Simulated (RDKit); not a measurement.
# CHBClF2N (SMILES [H]/N=C(\F)B(F)Cl): UFF

Aim: a single-point energy of CHBClF2N. 

Program for the calculation: RDKit 2026.09.1.

1 further run of the same task is left out (set aside as unsound or not needed).

### Step 1. Starting point

The species is CHBClF2N (7 atoms), meant as a singlet with charge 0. As SMILES, `[H]/N=C(\F)B(F)Cl`. The coordinates come from a GFN2-xTB relaxation. This is one conformer, not always the lowest.

Bond lengths: N1–C2 1.241 Å, C2–F3 1.376 Å, C2–B4 1.592 Å, B4–F5 1.316 Å, B4–Cl6 1.693 Å, N1–H7 1.017 Å. Angles: N1–C2–F3 120.9°, N1–C2–B4 124.0°, F3–C2–B4 115.2°, C2–B4–F5 118.1°, C2–B4–Cl6 123.0°, F5–B4–Cl6 118.8°, C2–N1–H7 117.2°.

### Step 2. A single-point energy at UFF

Contents of mol.xyz:

```xyz
7

N      0.856710    -1.238610     0.192110
C     -0.097240    -0.445440     0.152200
F     -1.361200    -0.842690     0.523080
B      0.024740     1.069300    -0.320790
F      1.205700     1.507120    -0.703650
Cl    -1.290500     2.134470    -0.354200
H      0.661780    -2.184150     0.511250
```

Contents of job.py:

```python
import json
import numpy as np
from rdkit import Chem
from rdkit.Chem import AllChem
from rdkit.Chem import rdDetermineBonds

molecule = Chem.MolFromXYZFile("mol.xyz")
rdDetermineBonds.DetermineBonds(molecule, charge=0)
print("perceived SMILES:", Chem.MolToSmiles(Chem.RemoveHs(molecule)))
symbols = [a.GetSymbol() for a in molecule.GetAtoms()]
start = molecule.GetConformer().GetPositions().copy()

ff = AllChem.UFFGetMoleculeForceField(molecule)
e = ff.CalcEnergy()
g = np.array(ff.CalcGrad()).reshape(-1, 3)
print(f"UFF energy {e:.5f} kcal/mol, gradient norm {np.linalg.norm(g):.4f} kcal/mol/angstrom")
json.dump(dict(symbols=symbols, start=start.tolist(), energy=e, gradient=g.tolist()), open("results.json", "w"))
```

Launch:

```bash
$ python job.py
```

The program printed:

```text
perceived SMILES: [H]/N=C(\F)B(F)Cl
UFF energy 14.41491 kcal/mol, gradient norm 189.8882 kcal/mol/angstrom
```

It took 0.33 s on 1 thread of Arm Neoverse N1, shared host.

### Step 3. Results

At UFF:

```
                      quantity       value
steric energy (arbitrary zero)  0.02297 Eh
      largest force on an atom  4.882 eV/Å
```

What this shows: The largest force is 4.88 eV/Å: the shape isn't a stationary point for this species at this level.
